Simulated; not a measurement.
# CaH+: the potential curve near its minimum, part 2 of 3

Aim: the potential curve near its minimum, for CaH+, with the cost of each level. Charge +1.

Gaussian bases.

## (13) Bond length 1.6559 Å, PBE-D4/def2-QZVPP

File input.yaml:

```yaml
crystal:
  periodic: [false, false, false]
  atoms:
    - { symbol: Ca, position_ang: [0.0, 0.0, 0.0] }
    - { symbol: H, position_ang: [0.0, 0.0, 1.6559] }
total_charge: 1
basis:
  gaussian: { orbitals: def2-QZVPP.json }
hamiltonian:
  xc: pbe
  dispersion: d4
```

Command:

```console
> dft run input.yaml --threads 2 --pin off --max-ram 5120MiB --backend cpu --events-out ev --progress --plain --runs-dir out
```

Output, cut to the lines that bear on the results:

```text
Warning: RAYON_NUM_THREADS=2 ignored (pool sized by the plan → 2); use --threads N
[...]
Functional definition: PBE
[...]
493 factors; their error is unknown
[...]
mean field -18441.21823057 eV, -677.7022700669 hartree, gradient 8.0e-6 eV, S^2 0.000000; 0 other end points of the search recorded, 0 dependent functions left out
reference -18441.21827002 eV, -677.7022715164 hartree; 10, 10 occupied and 90, 90 virtual orbitals, 493 factors
Total energy: -18441.24058148 eV, -677.7030914475 hartree
```

Run time: 1.8 s. Hardware: 2 threads of AMD EPYC (Zen 3), shared host; peak memory 0.11 GiB.

## (14) Bond length 1.7311 Å, PBE-D4/def2-QZVPP

input.yaml, as its differences from that of step 13:

```diff
@@ -4,3 +4,3 @@
     - { symbol: Ca, position_ang: [0.0, 0.0, 0.0] }
-    - { symbol: H, position_ang: [0.0, 0.0, 1.6559] }
+    - { symbol: H, position_ang: [0.0, 0.0, 1.7311] }
 total_charge: 1
```

Command:

```console
> dft run input.yaml --threads 2 --pin off --max-ram 5120MiB --backend cpu --events-out ev --progress --plain --runs-dir out
```

Output, cut to the lines that bear on the results:

```text
Warning: RAYON_NUM_THREADS=2 ignored (pool sized by the plan → 2); use --threads N
[...]
Functional definition: PBE
[...]
493 factors; their error is unknown
[...]
mean field -18441.36321492 eV, -677.7075981432 hartree, gradient 4.0e-6 eV, S^2 0.000000; 0 other end points of the search recorded, 0 dependent functions left out
reference -18441.36325538 eV, -677.7075996302 hartree; 10, 10 occupied and 90, 90 virtual orbitals, 493 factors
Total energy: -18441.38439556 eV, -677.7083765176 hartree
```

It took 1.5 s on 2 threads of AMD EPYC (Zen 3), shared host; peak memory 0.11 GiB.

## (15) Bond length 1.797 Å, PBE-D4/def2-QZVPP

input.yaml, as its differences from that of step 14:

```diff
@@ -4,3 +4,3 @@
     - { symbol: Ca, position_ang: [0.0, 0.0, 0.0] }
-    - { symbol: H, position_ang: [0.0, 0.0, 1.7311] }
+    - { symbol: H, position_ang: [0.0, 0.0, 1.797] }
 total_charge: 1
```

Command:

```console
> dft run input.yaml --threads 2 --pin off --max-ram 5120MiB --backend cpu --events-out ev --progress --plain --runs-dir out
```

Output, cut to the lines that bear on the results:

```text
Warning: RAYON_NUM_THREADS=2 ignored (pool sized by the plan → 2); use --threads N
[...]
Functional definition: PBE
[...]
493 factors; their error is unknown
[...]
mean field -18441.43133362 eV, -677.7101014593 hartree, gradient 5.1e-6 eV, S^2 0.000000; 0 other end points of the search recorded, 0 dependent functions left out
reference -18441.43137484 eV, -677.7101029742 hartree; 10, 10 occupied and 90, 90 virtual orbitals, 493 factors
Total energy: -18441.45165299 eV, -677.7108481826 hartree
```

Wall time 1.5 s (2 threads of AMD EPYC (Zen 3), shared host); peak memory 0.11 GiB.

## (16) Bond length 1.844 Å, PBE-D4/def2-QZVPP

input.yaml, as its differences from that of step 15:

```diff
@@ -4,3 +4,3 @@
     - { symbol: Ca, position_ang: [0.0, 0.0, 0.0] }
-    - { symbol: H, position_ang: [0.0, 0.0, 1.797] }
+    - { symbol: H, position_ang: [0.0, 0.0, 1.844] }
 total_charge: 1
```

Command:

```console
> dft run input.yaml --threads 2 --pin off --max-ram 5120MiB --backend cpu --events-out ev --progress --plain --runs-dir out
```

Output, cut to the lines that bear on the results:

```text
Warning: RAYON_NUM_THREADS=2 ignored (pool sized by the plan → 2); use --threads N
[...]
Functional definition: PBE
[...]
493 factors; their error is unknown
[...]
mean field -18441.45209733 eV, -677.7108645117 hartree, gradient 1.1e-5 eV, S^2 0.000000; 0 other end points of the search recorded, 0 dependent functions left out
reference -18441.45213901 eV, -677.7108660432 hartree; 10, 10 occupied and 90, 90 virtual orbitals, 493 factors
Total energy: -18441.47188173 eV, -677.7115915749 hartree
```

Run time: 1.4 s. Hardware: 2 threads of AMD EPYC (Zen 3), shared host; peak memory 0.11 GiB.

## (17) Bond length 1.8817 Å, PBE-D4/def2-QZVPP

input.yaml, as its differences from that of step 16:

```diff
@@ -4,3 +4,3 @@
     - { symbol: Ca, position_ang: [0.0, 0.0, 0.0] }
-    - { symbol: H, position_ang: [0.0, 0.0, 1.844] }
+    - { symbol: H, position_ang: [0.0, 0.0, 1.8817] }
 total_charge: 1
```

Command:

```console
> dft run input.yaml --threads 2 --pin off --max-ram 5120MiB --backend cpu --events-out ev --progress --plain --runs-dir out
```

Output, cut to the lines that bear on the results:

```text
Warning: RAYON_NUM_THREADS=2 ignored (pool sized by the plan → 2); use --threads N
[...]
Functional definition: PBE
[...]
493 factors; their error is unknown
[...]
mean field -18441.45443948 eV, -677.7109505841 hartree, gradient 1.6e-5 eV, S^2 0.000000; 0 other end points of the search recorded, 0 dependent functions left out
reference -18441.45448146 eV, -677.7109521269 hartree; 10, 10 occupied and 90, 90 virtual orbitals, 493 factors
Total energy: -18441.47383821 eV, -677.7116634744 hartree
```

It took 1.7 s on 2 threads of AMD EPYC (Zen 3), shared host; peak memory 0.11 GiB.

## (18) Bond length 1.9287 Å, PBE-D4/def2-QZVPP

input.yaml, as its differences from that of step 17:

```diff
@@ -4,3 +4,3 @@
     - { symbol: Ca, position_ang: [0.0, 0.0, 0.0] }
-    - { symbol: H, position_ang: [0.0, 0.0, 1.8817] }
+    - { symbol: H, position_ang: [0.0, 0.0, 1.9287] }
 total_charge: 1
```

Command:

```console
> dft run input.yaml --threads 2 --pin off --max-ram 5120MiB --backend cpu --events-out ev --progress --plain --runs-dir out
```

Output, cut to the lines that bear on the results:

```text
Warning: RAYON_NUM_THREADS=2 ignored (pool sized by the plan → 2); use --threads N
[...]
Functional definition: PBE
[...]
493 factors; their error is unknown
[...]
mean field -18441.44184821 eV, -677.7104878633 hartree, gradient 2.2e-5 eV, S^2 0.000000; 0 other end points of the search recorded, 0 dependent functions left out
reference -18441.44189049 eV, -677.7104894174 hartree; 10, 10 occupied and 90, 90 virtual orbitals, 493 factors
Total energy: -18441.46081823 eV, -677.7111849988 hartree
```

It took 1.6 s on 2 threads of AMD EPYC (Zen 3), shared host; peak memory 0.11 GiB.

## (19) Bond length 1.9851 Å, PBE-D4/def2-QZVPP

input.yaml, as its differences from that of step 18:

```diff
@@ -4,3 +4,3 @@
     - { symbol: Ca, position_ang: [0.0, 0.0, 0.0] }
-    - { symbol: H, position_ang: [0.0, 0.0, 1.9287] }
+    - { symbol: H, position_ang: [0.0, 0.0, 1.9851] }
 total_charge: 1
```

Command:

```console
> dft run input.yaml --threads 2 --pin off --max-ram 5120MiB --backend cpu --events-out ev --progress --plain --runs-dir out
```

Output, cut to the lines that bear on the results:

```text
Warning: RAYON_NUM_THREADS=2 ignored (pool sized by the plan → 2); use --threads N
[...]
Functional definition: PBE
[...]
493 factors; their error is unknown
[...]
mean field -18441.40725654 eV, -677.7092166430 hartree, gradient 3.1e-5 eV, S^2 0.000000; 0 other end points of the search recorded, 0 dependent functions left out
reference -18441.40729910 eV, -677.7092182072 hartree; 10, 10 occupied and 90, 90 virtual orbitals, 493 factors
Total energy: -18441.42578917 eV, -677.7098977047 hartree
```

Wall time 1.4 s (2 threads of AMD EPYC (Zen 3), shared host); peak memory 0.11 GiB.

## (20) Bond length 2.051 Å, PBE-D4/def2-QZVPP

input.yaml, as its differences from that of step 19:

```diff
@@ -4,3 +4,3 @@
     - { symbol: Ca, position_ang: [0.0, 0.0, 0.0] }
-    - { symbol: H, position_ang: [0.0, 0.0, 1.9851] }
+    - { symbol: H, position_ang: [0.0, 0.0, 2.051] }
 total_charge: 1
```

Command:

```console
> dft run input.yaml --threads 2 --pin off --max-ram 5120MiB --backend cpu --events-out ev --progress --plain --runs-dir out
```

Output, cut to the lines that bear on the results:

```text
Warning: RAYON_NUM_THREADS=2 ignored (pool sized by the plan → 2); use --threads N
[...]
Functional definition: PBE
[...]
493 factors; their error is unknown
[...]
mean field -18441.34460139 eV, -677.7069141088 hartree, gradient 4.0e-5 eV, S^2 0.000000; 0 other end points of the search recorded, 0 dependent functions left out
reference -18441.34464417 eV, -677.7069156810 hartree; 10, 10 occupied and 90, 90 virtual orbitals, 493 factors
Total energy: -18441.36273901 eV, -677.7075806540 hartree
```

Run time: 1.3 s. Hardware: 2 threads of AMD EPYC (Zen 3), shared host; peak memory 0.11 GiB.

## (21) Bond length 2.1451 Å, PBE-D4/def2-QZVPP

input.yaml, as its differences from that of step 20:

```diff
@@ -4,3 +4,3 @@
     - { symbol: Ca, position_ang: [0.0, 0.0, 0.0] }
-    - { symbol: H, position_ang: [0.0, 0.0, 2.051] }
+    - { symbol: H, position_ang: [0.0, 0.0, 2.1451] }
 total_charge: 1
```

Command:

```console
> dft run input.yaml --threads 2 --pin off --max-ram 5120MiB --backend cpu --events-out ev --progress --plain --runs-dir out
```

Output, cut to the lines that bear on the results:

```text
Warning: RAYON_NUM_THREADS=2 ignored (pool sized by the plan → 2); use --threads N
[...]
Functional definition: PBE
[...]
493 factors; their error is unknown
[...]
mean field -18441.22297623 eV, -677.7024444667 hartree, gradient 5.1e-5 eV, S^2 0.000000; 0 other end points of the search recorded, 0 dependent functions left out
reference -18441.22301921 eV, -677.7024460459 hartree; 10, 10 occupied and 90, 90 virtual orbitals, 493 factors
Total energy: -18441.24082708 eV, -677.7031004732 hartree
```

Wall time 1.4 s (2 threads of AMD EPYC (Zen 3), shared host); peak memory 0.11 GiB.

## (22) Bond length 1.6559 Å, r2SCAN-D4/def2-QZVPP

File input.yaml:

```yaml
crystal:
  periodic: [false, false, false]
  atoms:
    - { symbol: Ca, position_ang: [0.0, 0.0, 0.0] }
    - { symbol: H, position_ang: [0.0, 0.0, 1.6559] }
total_charge: 1
basis:
  gaussian: { orbitals: def2-QZVPP.json }
hamiltonian:
  xc: r2scan
  dispersion: d4
```

Command:

```console
> dft run input.yaml --threads 2 --pin off --max-ram 5120MiB --backend cpu --events-out ev --progress --plain --runs-dir out
```

Output, cut to the lines that bear on the results:

```text
Warning: RAYON_NUM_THREADS=2 ignored (pool sized by the plan → 2); use --threads N
[...]
Functional definition: r2SCAN
[...]
493 factors; their error is unknown
[...]
mean field -18446.35894884 eV, -677.8911879786 hartree, gradient 4.0e-5 eV, S^2 0.000000; 0 other end points of the search recorded, 0 dependent functions left out
reference -18446.35896226 eV, -677.8911884720 hartree; 10, 10 occupied and 90, 90 virtual orbitals, 493 factors
Total energy: -18446.36336151 eV, -677.8913501413 hartree
```

Wall time 2.1 s (2 threads of AMD EPYC (Zen 3), shared host); peak memory 0.12 GiB.

## (23) Bond length 1.7311 Å, r2SCAN-D4/def2-QZVPP

input.yaml, as its differences from that of step 22:

```diff
@@ -4,3 +4,3 @@
     - { symbol: Ca, position_ang: [0.0, 0.0, 0.0] }
-    - { symbol: H, position_ang: [0.0, 0.0, 1.6559] }
+    - { symbol: H, position_ang: [0.0, 0.0, 1.7311] }
 total_charge: 1
```

Command:

```console
> dft run input.yaml --threads 2 --pin off --max-ram 5120MiB --backend cpu --events-out ev --progress --plain --runs-dir out
```

Output, cut to the lines that bear on the results:

```text
Warning: RAYON_NUM_THREADS=2 ignored (pool sized by the plan → 2); use --threads N
[...]
Functional definition: r2SCAN
[...]
493 factors; their error is unknown
[...]
mean field -18446.50467206 eV, -677.8965432084 hartree, gradient 5.6e-5 eV, S^2 0.000000; 0 other end points of the search recorded, 0 dependent functions left out
reference -18446.50468574 eV, -677.8965437111 hartree; 10, 10 occupied and 90, 90 virtual orbitals, 493 factors
Total energy: -18446.50885760 eV, -677.8966970242 hartree
```

Run time: 2.1 s. Hardware: 2 threads of AMD EPYC (Zen 3), shared host; peak memory 0.12 GiB.

## (24) Bond length 1.797 Å, r2SCAN-D4/def2-QZVPP

input.yaml, as its differences from that of step 23:

```diff
@@ -4,3 +4,3 @@
     - { symbol: Ca, position_ang: [0.0, 0.0, 0.0] }
-    - { symbol: H, position_ang: [0.0, 0.0, 1.7311] }
+    - { symbol: H, position_ang: [0.0, 0.0, 1.797] }
 total_charge: 1
```

Command:

```console
> dft run input.yaml --threads 2 --pin off --max-ram 5120MiB --backend cpu --events-out ev --progress --plain --runs-dir out
```

Output, cut to the lines that bear on the results:

```text
Warning: RAYON_NUM_THREADS=2 ignored (pool sized by the plan → 2); use --threads N
[...]
Functional definition: r2SCAN
[...]
493 factors; their error is unknown
[...]
mean field -18446.57157307 eV, -677.8990017750 hartree, gradient 7.1e-5 eV, S^2 0.000000; 0 other end points of the search recorded, 0 dependent functions left out
reference -18446.57158692 eV, -677.8990022842 hartree; 10, 10 occupied and 90, 90 virtual orbitals, 493 factors
Total energy: -18446.57559240 eV, -677.8991494827 hartree
```

It took 2.2 s on 2 threads of AMD EPYC (Zen 3), shared host; peak memory 0.12 GiB.

## (25) Bond length 1.844 Å, r2SCAN-D4/def2-QZVPP

input.yaml, as its differences from that of step 24:

```diff
@@ -4,3 +4,3 @@
     - { symbol: Ca, position_ang: [0.0, 0.0, 0.0] }
-    - { symbol: H, position_ang: [0.0, 0.0, 1.797] }
+    - { symbol: H, position_ang: [0.0, 0.0, 1.844] }
 total_charge: 1
```

Command:

```console
> dft run input.yaml --threads 2 --pin off --max-ram 5120MiB --backend cpu --events-out ev --progress --plain --runs-dir out
```

Output, cut to the lines that bear on the results:

```text
Warning: RAYON_NUM_THREADS=2 ignored (pool sized by the plan → 2); use --threads N
[...]
Functional definition: r2SCAN
[...]
493 factors; their error is unknown
[...]
mean field -18446.59050819 eV, -677.8996976277 hartree, gradient 1.4e-5 eV, S^2 0.000000; 0 other end points of the search recorded, 0 dependent functions left out
reference -18446.59052213 eV, -677.8996981401 hartree; 10, 10 occupied and 90, 90 virtual orbitals, 493 factors
Total energy: -18446.59442491 eV, -677.8998415648 hartree
```

Run time: 2.5 s. Hardware: 2 threads of AMD EPYC (Zen 3), shared host; peak memory 0.12 GiB.

## (26) Bond length 1.8817 Å, r2SCAN-D4/def2-QZVPP

input.yaml, as its differences from that of step 25:

```diff
@@ -4,3 +4,3 @@
     - { symbol: Ca, position_ang: [0.0, 0.0, 0.0] }
-    - { symbol: H, position_ang: [0.0, 0.0, 1.844] }
+    - { symbol: H, position_ang: [0.0, 0.0, 1.8817] }
 total_charge: 1
```

Command:

```console
> dft run input.yaml --threads 2 --pin off --max-ram 5120MiB --backend cpu --events-out ev --progress --plain --runs-dir out
```

Output, cut to the lines that bear on the results:

```text
Warning: RAYON_NUM_THREADS=2 ignored (pool sized by the plan → 2); use --threads N
[...]
Functional definition: r2SCAN
[...]
493 factors; their error is unknown
[...]
mean field -18446.59084817 eV, -677.8997101220 hartree, gradient 1.6e-5 eV, S^2 0.000000; 0 other end points of the search recorded, 0 dependent functions left out
reference -18446.59086216 eV, -677.8997106361 hartree; 10, 10 occupied and 90, 90 virtual orbitals, 493 factors
Total energy: -18446.59469138 eV, -677.8998513573 hartree
```

It took 2.3 s on 2 threads of AMD EPYC (Zen 3), shared host; peak memory 0.12 GiB.

## (27) Bond length 1.9287 Å, r2SCAN-D4/def2-QZVPP

input.yaml, as its differences from that of step 26:

```diff
@@ -4,3 +4,3 @@
     - { symbol: Ca, position_ang: [0.0, 0.0, 0.0] }
-    - { symbol: H, position_ang: [0.0, 0.0, 1.8817] }
+    - { symbol: H, position_ang: [0.0, 0.0, 1.9287] }
 total_charge: 1
```

Command:

```console
> dft run input.yaml --threads 2 --pin off --max-ram 5120MiB --backend cpu --events-out ev --progress --plain --runs-dir out
```

Output, cut to the lines that bear on the results:

```text
Warning: RAYON_NUM_THREADS=2 ignored (pool sized by the plan → 2); use --threads N
[...]
Functional definition: r2SCAN
[...]
493 factors; their error is unknown
[...]
mean field -18446.57513743 eV, -677.8991327630 hartree, gradient 2.3e-5 eV, S^2 0.000000; 0 other end points of the search recorded, 0 dependent functions left out
reference -18446.57515145 eV, -677.8991332781 hartree; 10, 10 occupied and 90, 90 virtual orbitals, 493 factors
Total energy: -18446.57889957 eV, -677.8992710190 hartree
```

Wall time 2.5 s (2 threads of AMD EPYC (Zen 3), shared host); peak memory 0.12 GiB.

(Continued in part 3 of 3.)
